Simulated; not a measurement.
# LiBiCl2: from a guess to a relaxed structure, part 2 of 2

The task: take a trial cell of LiBiCl2 to zero force and stress.

DFT PBE, scalar-relativistic, plane waves, PAW. The steps go on from the part before.

## Step 4: Final relaxation

The end of the coarse run is made exact in the group found at a tolerance of 0.06 Å and reduced to its primitive cell.

File input.yaml:

```yaml
crystal:
  lattice:
    - [5.2824821863, 0.0, 0.0]
    - [0.0, 5.2824821863, 0.0]
    - [0.0, 0.0, 3.5750973349]
  atoms:
    - { symbol: Li, position: [0.0, 0.0, 0.0] }
    - { symbol: Bi, position: [0.5, 0.5, 0.5] }
    - { symbol: Cl, position: [0.5, 0.0, 0.0] }
    - { symbol: Cl, position: [0.0, 0.5, 0.0] }
basis:
  ecutwfc: 420
kpoints:
  mp_grid: { grid: [10, 10, 14] }
hamiltonian:
  xc: pbe
scf:
  occupations: { method: gaussian, width: 0.1 }
output:
  forces: true
  stress: true
  eigenvalues: true
relax:
  adjacent_minimum: "off"
  f_tol: 0.01
  max_steps: 80
  cell: { stress_tol: 0.05 }
```

On the command line:

```sh
> dft run input.yaml --threads 1 --pin off --max-ram 2048MiB --backend cpu --events-out ev --progress --plain --runs-dir out
```

The log of the run:

```text
Warning: RAYON_NUM_THREADS=1 ignored (pool sized by the plan → 1); use --threads N
Engine: dft, aarch64-unknown-linux-gnu
Pseudopotentials: kind: paw
Pseudopotential: Li, paw, valence charge 3, recommended cutoff 420 eV (normal), Li.paw
Pseudopotential: Bi, paw, valence charge 15, recommended cutoff 420 eV (normal), Bi.paw
Pseudopotential: Cl, paw, valence charge 7, recommended cutoff 420 eV (normal), Cl.paw
Functional definition: PBE
  parameter kappa = 0.804
  parameter beta = 0.06672455060314922
  exchange = pbe_x(kappa = kappa, mu = beta*pi^2/3)
  correlation = pbe_c(beta = beta)
Crystal: 4 atoms, lattice volume = 99.762 Å³
Basis set: ecut = 420 eV, 1947 PW (Γ), exchange–correlation on 72×72×48 points (8 copies of the dense FFT grid, shifted against one another)
Bands: 20, of which v1, the nominal top of the filled ones, is band 16 counted from 1 (15 counted from 0)
Symmetry: 16 space group operations
Space group: P4/mmm (ITA 123), of the structure as read, at distance tolerance 4.6e-5 Å
k-points: 168 of 1400
Non-local potential: Li, projectors of the file, l = 0: 3, l = 1: 2, l = 2: 1
Non-local potential: Bi, projectors of the file, l = 0: 2, l = 1: 2, l = 2: 2, l = 3: 2
Non-local potential: Cl, projectors of the file, l = 0: 2, l = 1: 2, l = 2: 2
PAW form: soft (Blöchl's): semilocal exchange-correlation on the pseudo side does not see the compensation charge
PAW one-centre angular grid: Li, 110 points (default); XC on 64 Gauss nodes
PAW one-centre angular grid: Bi, 590 points (default); XC on 64 Gauss nodes
PAW one-centre angular grid: Cl, 110 points (default); XC on 64 Gauss nodes
Initial density: superposition of atomic densities (neutral atoms: chi_scale 0, normalization atom), corrected by the library's trained network
Initial wavefunctions: pseudopotential atomic-orbital guess
Functional: x = pbe(κ = 0.804, μ = 0.2195149727645171), c = pbe(β = 0.06672455060314922)
SCF iter   1: F=—  HF=-14763.035857 eV  |F-HF|=—  |Δ(HF+E_count)|=         —  Δρ=3.03e-3  dr2=2.28e-2  ethr=1.77e-3  ⟨swp⟩=6.2  Hψ=16480  notcnv=0
preconditioner: auto → LDOS  [metal: Δε(μ)=0.006 eV  Ē_g=9.610 eV  σ=0.100 eV  W_gap=0.03  n_scr=18 (ndim 8)  ℏωp=16.6 eV  f_vac=0.055  D(μ)=2.32/eV (n_scr^D=10)  β→1.0]
SCF iter   2: F=—  HF=-14763.028192 eV  |F-HF|=—  |Δ(HF+E_count)|=   7.67e-3  Δρ=1.58e-3  dr2=2.93e-3  ethr=7.13e-5  ⟨swp⟩=2.1  Hψ=6924  notcnv=0  defer=4
SCF iter   3: F=—  HF=-14763.028559 eV  |F-HF|=—  |Δ(HF+E_count)|=   3.67e-4  Δρ=4.52e-4  dr2=6.74e-4  ethr=9.17e-6  ⟨swp⟩=2.7  Hψ=5868  notcnv=0  defer=4
SCF iter   4: F=—  HF=-14763.028492 eV  |F-HF|=—  |Δ(HF+E_count)|=   6.72e-5  Δρ=3.41e-4  dr2=1.51e-4  ethr=2.11e-6  ⟨swp⟩=2.0  Hψ=5652  notcnv=0  defer=4
SCF iter   5: F=—  HF=-14763.028464 eV  |F-HF|=—  |Δ(HF+E_count)|=   2.82e-5  Δρ=7.90e-5  dr2=1.29e-5  ethr=4.72e-7  ⟨swp⟩=2.0  Hψ=5412  notcnv=0  defer=4
SCF iter   6: F=—  HF=-14763.028436 eV  |F-HF|=—  |Δ(HF+E_count)|=   2.76e-5  Δρ=1.80e-5  dr2=3.38e-7  ethr=4.04e-8  ⟨swp⟩=2.0  Hψ=6047  notcnv=0  defer=4
SCF iter   7: F=-14763.028436 eV  HF=-14763.028436 eV  |F-HF|=6.80e-9  |Δ(HF+E_count)|=   2.46e-7  Δρ=3.60e-6  dr2=1.35e-8  ethr=3.13e-10  ⟨swp⟩=7.3  Hψ=16951  notcnv=0
SCF 1 converged in 7 iterations: F = -14763.028436 eV  dr2 = 1.35e-8
relax step   1: F+E_penalty+E_count = -14763.02843644 eV  Δ(F+E_penalty+E_count) = +0.000e0 eV  max|allowed force component| = 1.526e-28 eV/Å  Δτ_max = 0.0000 Å  P = +0.064 GPa  Ω = 99.762 Å³  (7 SCF iters, dr2 threshold 1.00e-7 eV, accepted)
Crystal: 4 atoms, lattice volume = 100.192 Å³
Basis set: ecut = 420 eV, 1957 PW (Γ), exchange–correlation on 72×72×48 points (8 copies of the dense FFT grid, shifted against one another)
Initial density: handed on by an earlier stage of this run
Initial wavefunctions: those handed on with the density
iter 1 solved again at ethr=4.76e-6 eV; its pass at ethr=3.10e-3 eV (dr2=1.52e-3 eV) is discarded
SCF iter   1: F=—  HF=-14763.032831 eV  |F-HF|=—  |Δ(HF+E_count)|=         —  Δρ=8.71e-4  dr2=1.44e-3  ethr=4.76e-6  ⟨swp⟩=2.0  Hψ=21466  notcnv=0
preconditioner: auto → LDOS  [metal: Δε(μ)=0.006 eV  Ē_g=9.611 eV  σ=0.100 eV  W_gap=0.04  n_scr=18 (ndim 8)  ℏωp=16.6 eV  f_vac=0.074  D(μ)=2.50/eV (n_scr^D=18)  β→1.0]
SCF iter   2: F=—  HF=-14763.032406 eV  |F-HF|=—  |Δ(HF+E_count)|=   4.26e-4  Δρ=3.74e-4  dr2=1.01e-4  ethr=4.51e-6  ⟨swp⟩=2.2  Hψ=4992  notcnv=0
SCF iter   3: F=—  HF=-14763.032402 eV  |F-HF|=—  |Δ(HF+E_count)|=   3.15e-6  Δρ=8.12e-5  dr2=1.20e-5  ethr=3.16e-7  ⟨swp⟩=2.0  Hψ=5290  notcnv=0
SCF iter   4: F=—  HF=-14763.032406 eV  |F-HF|=—  |Δ(HF+E_count)|=   3.50e-6  Δρ=3.45e-5  dr2=1.08e-6  ethr=3.76e-8  ⟨swp⟩=2.0  Hψ=5800  notcnv=0
SCF iter   5: F=-14763.032406 eV  HF=-14763.032406 eV  |F-HF|=2.95e-8  |Δ(HF+E_count)|=   1.83e-7  Δρ=6.59e-6  dr2=8.54e-8  ethr=1.25e-9  ⟨swp⟩=6.8  Hψ=16800  notcnv=0
SCF 2 converged in 5 iterations: F = -14763.032406 eV  dr2 = 8.54e-8
relax step   2: F+E_penalty+E_count = -14763.03240566 eV  Δ(F+E_penalty+E_count) = -3.969e-3 eV  max|allowed force component| = 6.015e-28 eV/Å  Δτ_max = 0.0000 Å  P = -0.052 GPa  Ω = 100.192 Å³  energy of the carried Pulay correction = -2.808e-5 eV  (5 SCF iters, dr2 threshold 4.00e-7 eV, accepted)
Crystal: 4 atoms, lattice volume = 99.973 Å³
Basis set: ecut = 420 eV, 1973 PW (Γ), exchange–correlation on 72×72×48 points (8 copies of the dense FFT grid, shifted against one another)
iter 1 solved again at ethr=9.09e-6 eV; its pass at ethr=3.10e-3 eV (dr2=2.91e-3 eV) is discarded
SCF iter   1: F=—  HF=-14763.035863 eV  |F-HF|=—  |Δ(HF+E_count)|=         —  Δρ=1.29e-3  dr2=2.96e-3  ethr=9.09e-6  ⟨swp⟩=2.8  Hψ=22023  notcnv=0
preconditioner: auto → LDOS  [metal: Δε(μ)=0.023 eV  Ē_g=9.646 eV  σ=0.100 eV  W_gap=0.13  n_scr=18 (ndim 8)  ℏωp=16.6 eV  f_vac=0.074  D(μ)=2.50/eV (n_scr^D=18)  β→1.0]
SCF iter   2: F=—  HF=-14763.034931 eV  |F-HF|=—  |Δ(HF+E_count)|=   9.31e-4  Δρ=5.16e-4  dr2=2.12e-4  ethr=9.09e-6  ⟨swp⟩=2.0  Hψ=5228  notcnv=0
SCF iter   3: F=—  HF=-14763.034987 eV  |F-HF|=—  |Δ(HF+E_count)|=   5.53e-5  Δρ=1.17e-4  dr2=1.96e-5  ethr=6.61e-7  ⟨swp⟩=2.0  Hψ=5180  notcnv=0
SCF iter   4: F=—  HF=-14763.034961 eV  |F-HF|=—  |Δ(HF+E_count)|=   2.59e-5  Δρ=2.37e-5  dr2=7.44e-7  ethr=6.14e-8  ⟨swp⟩=2.0  Hψ=6021  notcnv=0
SCF iter   5: F=-14763.034961 eV  HF=-14763.034961 eV  |F-HF|=3.34e-9  |Δ(HF+E_count)|=   1.58e-7  Δρ=5.16e-6  dr2=2.12e-8  ethr=5.14e-10  ⟨swp⟩=7.0  Hψ=17224  notcnv=0
SCF 3 converged in 5 iterations: F = -14763.034961 eV  dr2 = 2.12e-8
relax step   3: F+E_penalty+E_count = -14763.03496104 eV  Δ(F+E_penalty+E_count) = -2.555e-3 eV  max|allowed force component| = 1.950e-29 eV/Å  Δτ_max = 0.0000 Å  P = +0.066 GPa  Ω = 99.973 Å³  energy of the carried Pulay correction = -7.229e-6 eV  (5 SCF iters, dr2 threshold 1.64e-7 eV, accepted)
Crystal: 4 atoms, lattice volume = 100.246 Å³
Basis set: ecut = 420 eV, 1941 PW (Γ), exchange–correlation on 72×72×48 points (8 copies of the dense FFT grid, shifted against one another)
iter 1 solved again at ethr=9.40e-7 eV; its pass at ethr=3.10e-3 eV (dr2=3.01e-4 eV) is discarded
SCF iter   1: F=—  HF=-14763.035288 eV  |F-HF|=—  |Δ(HF+E_count)|=         —  Δρ=3.99e-4  dr2=3.30e-4  ethr=9.40e-7  ⟨swp⟩=3.0  Hψ=21032  notcnv=0
preconditioner: auto → LDOS  [metal: Δε(μ)=0.024 eV  Ē_g=9.648 eV  σ=0.100 eV  W_gap=0.13  n_scr=18 (ndim 8)  ℏωp=16.6 eV  f_vac=0.075  D(μ)=2.50/eV (n_scr^D=18)  β→1.0]
SCF iter   2: F=—  HF=-14763.035193 eV  |F-HF|=—  |Δ(HF+E_count)|=   9.52e-5  Δρ=1.79e-4  dr2=2.42e-5  ethr=9.40e-7  ⟨swp⟩=2.1  Hψ=5330  notcnv=0
SCF iter   3: F=—  HF=-14763.035162 eV  |F-HF|=—  |Δ(HF+E_count)|=   3.12e-5  Δρ=3.85e-5  dr2=3.73e-6  ethr=7.55e-8  ⟨swp⟩=2.0  Hψ=5999  notcnv=0
SCF iter   4: F=—  HF=-14763.035162 eV  |F-HF|=—  |Δ(HF+E_count)|=   4.25e-7  Δρ=2.13e-5  dr2=4.23e-7  ethr=1.17e-8  ⟨swp⟩=2.0  Hψ=5808  notcnv=0
SCF iter   5: F=-14763.035162 eV  HF=-14763.035162 eV  |F-HF|=1.07e-8  |Δ(HF+E_count)|=   7.87e-8  Δρ=4.70e-6  dr2=3.89e-8  ethr=1.45e-10  ⟨swp⟩=4.2  Hψ=16318  notcnv=0
SCF 4 converged in 5 iterations: F = -14763.035162 eV  dr2 = 3.89e-8
relax step   4: F+E_penalty+E_count = -14763.03516220 eV  Δ(F+E_penalty+E_count) = -2.012e-4 eV  max|allowed force component| = 1.300e-28 eV/Å  Δτ_max = 0.0000 Å  P = -0.001 GPa  Ω = 100.246 Å³  energy of the carried Pulay correction = -2.553e-5 eV  (5 SCF iters, dr2 threshold 4.65e-8 eV, accepted)
Basis set: ecut = 420 eV, 1941 PW (Γ), exchange–correlation on 72×72×50 points (8 copies of the dense FFT grid, shifted against one another)
Initial wavefunctions: pseudopotential atomic-orbital guess (no wavefunctions were taken with the density)
iter 1 solved again at ethr=4.78e-7 eV; its pass at ethr=3.10e-3 eV (dr2=1.53e-4 eV) is discarded
SCF iter   1: F=—  HF=-14763.034738 eV  |F-HF|=—  |Δ(HF+E_count)|=         —  Δρ=1.39e-4  dr2=7.17e-7  ethr=4.78e-7  ⟨swp⟩=3.4  Hψ=25603  notcnv=0
preconditioner: auto → LDOS  [metal: Δε(μ)=0.023 eV  Ē_g=9.647 eV  σ=0.100 eV  W_gap=0.13  n_scr=18 (ndim 8)  ℏωp=16.6 eV  f_vac=0.072  D(μ)=2.49/eV (n_scr^D=18)  β→1.0]
SCF iter   2: F=—  HF=-14763.035191 eV  |F-HF|=—  |Δ(HF+E_count)|=   4.53e-4  Δρ=1.20e-5  dr2=2.39e-7  ethr=2.24e-9  ⟨swp⟩=2.4  Hψ=6439  notcnv=0
SCF iter   3: F=—  HF=-14763.035190 eV  |F-HF|=—  |Δ(HF+E_count)|=   2.63e-7  Δρ=5.04e-6  dr2=2.22e-8  ethr=7.48e-10  ⟨swp⟩=2.0  Hψ=5892  notcnv=0
SCF iter   4: F=—  HF=-14763.035191 eV  |F-HF|=—  |Δ(HF+E_count)|=   4.36e-7  Δρ=1.07e-6  dr2=2.74e-9  ethr=6.93e-11  ⟨swp⟩=2.0  Hψ=4726  notcnv=0
SCF iter   5: F=—  HF=-14763.035191 eV  |F-HF|=—  |Δ(HF+E_count)|=   1.61e-9  Δρ=4.57e-7  dr2=4.74e-10  ethr=8.56e-12  ⟨swp⟩=2.1  Hψ=4866  notcnv=0
SCF iter   6: F=-14763.035191 eV  HF=-14763.035191 eV  |F-HF|=5.46e-12  |Δ(HF+E_count)|=  4.00e-11  Δρ=2.28e-7  dr2=3.85e-11  ethr=1.00e-12  ⟨swp⟩=4.5  Hψ=16480  notcnv=0
SCF 5 converged in 6 iterations: F = -14763.035191 eV  dr2 = 3.85e-11
relax step   5: F+E_penalty+E_count = -14763.03519076 eV  Δ(F+E_penalty+E_count) = -2.855e-5 eV  max|allowed force component| = 1.235e-29 eV/Å  Δτ_max = 0.0000 Å  P = -0.001 GPa  Ω = 100.246 Å³  stress off target by 4.26e-3 GPa  SCF on the basis re-selected at this cell (its energy is not comparable with the rows above)  (6 SCF iters)
basis re-selected at this cell: Δ(F+E_penalty+E_count) = -2.855e-5 eV, ΔP = -0.000 GPa vs the last step (what re-selecting the basis moved, of the pressure what is left beyond the Pulay correction that the steps carried, after the strain that the cell walked since its last selection, with what the two solves' SCF thresholds leave and, on support functions, any second-order correction that the steps lacked; it is no measure of the basis error at this ecutwfc). The dense FFT grid was sized anew with the basis: this SCF ran on 36×36×25 points, the steps before it on 36×36×24, so part of this shift can come from that change (see relax.cell in the input reference). This SCF's stress stands 4.26e-3 GPa from its target on what of the cell is left free (relax.cell.stress_tol is 5.00e-2 GPa) and its largest allowed force component is 1.24e-29 eV/Å (relax.f_tol is 1.00e-2 eV/Å): within both
SCF converged after 6 iterations
Free energy (F): -14763.035191 eV
Harris-Foulkes:  -14763.035191 eV  (|F-HF|=5.46e-12)
Internal energy: -14763.022754 eV  (E = F + TS)
E sigma→0 (E₀):  -14763.028972 eV
Entropy (-TS):   -0.012437 eV (-3.109 meV/atom)
Fermi energy:    6.605935 eV
--- Per-component energies (eV) ---
  E_band       = -265.196127
  E_kinetic    = 643.906479
  E_local      = -2365.540212  (includes V_loc(G=0)·N_el)
  E_nonlocal   = 584.103235
  E_hartree    = 782.684709
  E_xc         = -375.891592
  E_vxc        = -401.447191  (∫ρ·V_xc dr)
  E_paw        = -12001.773944  (= ΣΔE_a)
  E_vpaw       = -291.587428  (= ΣTr[D̂ρ^β])
  E_aug_tail   = -0.000254  (compensation charges beyond the density's cutoff)
  E_ewald      = -2030.511175
  E_smearing   = -0.012437  (= −TS)
  E_closure    = -0.000000  (closes the sum)
  Σ components = -14763.035191   (vs F -14763.035191, Δ=0.00e0)
--- Forces (eV/Å), atoms counted from 1 ---
  atom   1  Li    -0.00000000     0.00000000     0.00000000
  atom   2  Bi     0.00000000     0.00000000     0.00000000
  atom   3  Cl    -0.00000000     0.00000000     0.00000000
  atom   4  Cl     0.00000000     0.00000000     0.00000000
  max |Σ_I F_I| component: 1.08e-30 eV/Å
--- Stress (GPa, compression-positive) ---
       -0.003899       0.000000       0.000000
        0.000000      -0.003899       0.000000
        0.000000       0.000000       0.004259
  P = ⅓ Tr σ = -0.0012 GPa (-0.012 kbar)
--- Band table (eV; the first three rows and the last of 168) ---
  k-point 0: bands = ["-41.5654", "-16.8527", "-16.8495", "-16.8148", "-16.7766", "-16.7766", "-10.1959", "-9.5663", "-4.1372", "0.4283", "0.4283", "2.1873", "2.1873", "2.3991", "3.0123", "7.8507", "8.2978", "8.2978", "9.6718", "11.3299"]
  k-point 1: bands = ["-41.5653", "-16.8526", "-16.8491", "-16.8107", "-16.7780", "-16.7780", "-10.1794", "-9.5592", "-4.1372", "0.4623", "0.4623", "2.2023", "2.2023", "2.3408", "2.9342", "7.9297", "8.1657", "8.1657", "9.1288", "11.3721"]
  k-point 2: bands = ["-41.5653", "-16.8522", "-16.8481", "-16.7994", "-16.7818", "-16.7818", "-10.1323", "-9.5394", "-4.1392", "0.5608", "0.5608", "2.1984", "2.2459", "2.2459", "2.7248", "7.8075", "7.8075", "8.0846", "8.1469", "11.4970"]
  k-point 167: bands = ["-41.5649", "-16.8509", "-16.8391", "-16.8081", "-16.8081", "-16.7323", "-9.5934", "-9.5934", "-3.8704", "0.0450", "0.8046", "0.8046", "1.0421", "2.7589", "2.8552", "7.3934", "7.6492", "8.2373", "8.2373", "11.2718"]
--- Relaxed structure (4 steps of the walk, 4 accepted, 1 SCFs on fresh bases) ---
  F+E_penalty+E_count = -14763.03519076 eV   max|allowed force component| = 1.235e-29 eV/Å   (the final SCF, on the basis selected at the relaxed cell)
  cell:  # Å, volume = 100.2457 Å³
    - [5.213329918994261, 0.0, 0.0]
    - [0.0, 5.213329918994261, 0.0]
    - [0.0, 0.0, 3.688376272976424]
  atoms:
    - { symbol: Li, position: [-2.084631938194254e-35, 1.40147437518653e-35, 0.0] }
    - { symbol: Bi, position: [0.5, 0.5, 0.5] }
    - { symbol: Cl, position: [0.5, 1.4032545903344328e-35, 0.0] }
    - { symbol: Cl, position: [1.0426720121267077e-34, 0.5, 0.0] }
```

Wall time 1.9 min (1 thread of Arm Neoverse V1, shared host); peak memory 0.56 GiB.

The steps of the relaxation:

```
step  E - E(step 1) (eV/cell)  largest force component (eV/Å)  pressure (GPa)  volume (Å³)
   1                   0.0000                          0.0000            0.06        99.76
   2                  -0.0040                          0.0000           -0.05       100.19
   3                  -0.0065                          0.0000            0.07        99.97
   4                  -0.0067                          0.0000            0.00       100.25
   5                  -0.0068                          0.0000            0.00       100.25
```

Step 1 is the start. Step 5 repeats the geometry before it on a plane-wave basis chosen anew for that cell, so its energy need not be comparable with the rows above.

|  | before | after | change |
| --- | --- | --- | --- |
| a (Å) | 5.282 | 5.213 | -1.3 % |
| b (Å) | 5.282 | 5.213 | -1.3 % |
| c (Å) | 3.575 | 3.688 | +3.2 % |
| volume (Å³/atom) | 24.94 | 25.06 | +0.5 % |
| shortest distance (Å) | 2.641 | 2.607 | -1.3 % |
| space group (0.01 Å) | P4/mmm | P4/mmm | same |

Forces and stress were held to the start's 16 operations: a distortion of lower symmetry was not tested.

## Step 5: Results

What follows sums up all 2 parts. Changes of volume or cell count from the first structure of part 1.

| quantity | value |
| --- | --- |
| symmetry at the end (tolerance 0.05 Å) | space group P4/mmm (No. 123) |
| conventional cell | a = 5.213 Å, b = 5.213 Å, c = 3.688 Å, α = 90.00°, β = 90.00°, γ = 90.00° |
| volume | 25.06 Å³/atom |
| energy over the elements (uncorrected; H, N, O, F and Cl as molecules) | -0.73 eV/atom |
| gap on the mesh | none (metal) |

**Reading.** The space group P4/mmm (No. 123) is kept, and the volume per atom grows by 22.7 % from the first guess. A negative formation energy is needed for stability but isn't enough; other structures and compounds were not set against it here. No finished test with a distortion of lower symmetry is shown, so the end may be a saddle point. Spin-orbit coupling is left out for Bi.
